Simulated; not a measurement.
# BeCo: the cost of one run

Method: DFT PBE with spin–orbit coupling, plane waves, PAW.

1 further run of the same task is left out (set aside as unsound or not needed).

## 1. The structure to begin with

It takes space group Pm-3m (No. 221, cubic). The conventional cell has a = 2.606 Å, b = 2.606 Å, c = 2.606 Å, α = 90.00°, β = 90.00°, γ = 90.00°. Be (site symmetry m-3m) has 8 Co at 2.26 Å as nearest neighbours. Co (site symmetry m-3m) is surrounded by 8 Be at 2.26 Å.

As a file:

```cif
data_structure
_symmetry_space_group_name_H-M 'Pm-3m'
_symmetry_Int_Tables_number 221
_cell_length_a 2.6060
_cell_length_b 2.6060
_cell_length_c 2.6060
_cell_angle_alpha 90.000
_cell_angle_beta 90.000
_cell_angle_gamma 90.000
_cell_volume 17.70
loop_
_atom_site_label
_atom_site_type_symbol
_atom_site_symmetry_multiplicity
_atom_site_Wyckoff_symbol
_atom_site_fract_x
_atom_site_fract_y
_atom_site_fract_z
_atom_site_occupancy
Be1 Be 1 a 0.00000 0.00000 0.00000 1
Co1 Co 1 b 0.50000 0.50000 0.50000 1
```

The cell is the deposited one, not relaxed. An earlier run on this cell at PBE, without spin–orbit coupling gave -3.04 GPa at 8.849 Å³/atom (14×14×14 mesh), a metal on this mesh, moments in the atoms' spheres Co 0.41 μB. The cell is stretched at this level.

## 2. Spin-orbit coupling, moments along z

File input.yaml:

```yaml
crystal:
  lattice:
    - [2.6060019134, 0.0, 0.0]
    - [0.0, 2.6060019134, 0.0]
    - [0.0, 0.0, 2.6060019134]
  atoms:
    - { symbol: Be, position: [0.0, 0.0, 0.0] }
    - { symbol: Co, position: [0.5, 0.5, 0.5], spin: 0.45, spin_axis: [0.0, 0.0, 1.0] }
basis:
  ecutwfc: 420
  ecutrho_ratio: 4
kpoints:
  mp_grid: { grid: [14, 14, 14] }
hamiltonian:
  xc: pbe
scf:
  occupations: { method: gaussian, width: 0.05 }
  lower_state_search: "off"
output:
  forces: true
  stress: true
  eigenvalues: true
  populations: true
magnetization:
  noncollinear: true
  spin_orbit: true
checkpoint:
  read: start.run
  write: ck
  compress: false
  write_wavefunctions: false
  write_every: 100000
```

start.run holds the state of a PBE run on this cell.

Run with:

```bash
> dft run input.yaml --threads 8 --pin off --max-ram 15360MiB --backend cpu --events-out ev --progress --plain --runs-dir out
```

**Question.** How long does this run take on 8 threads of Intel Xeon 6975P-C (Granite Rapids), shared host, and how much memory does it need?

About 3.5 s, with a peak of 0.77 GiB.
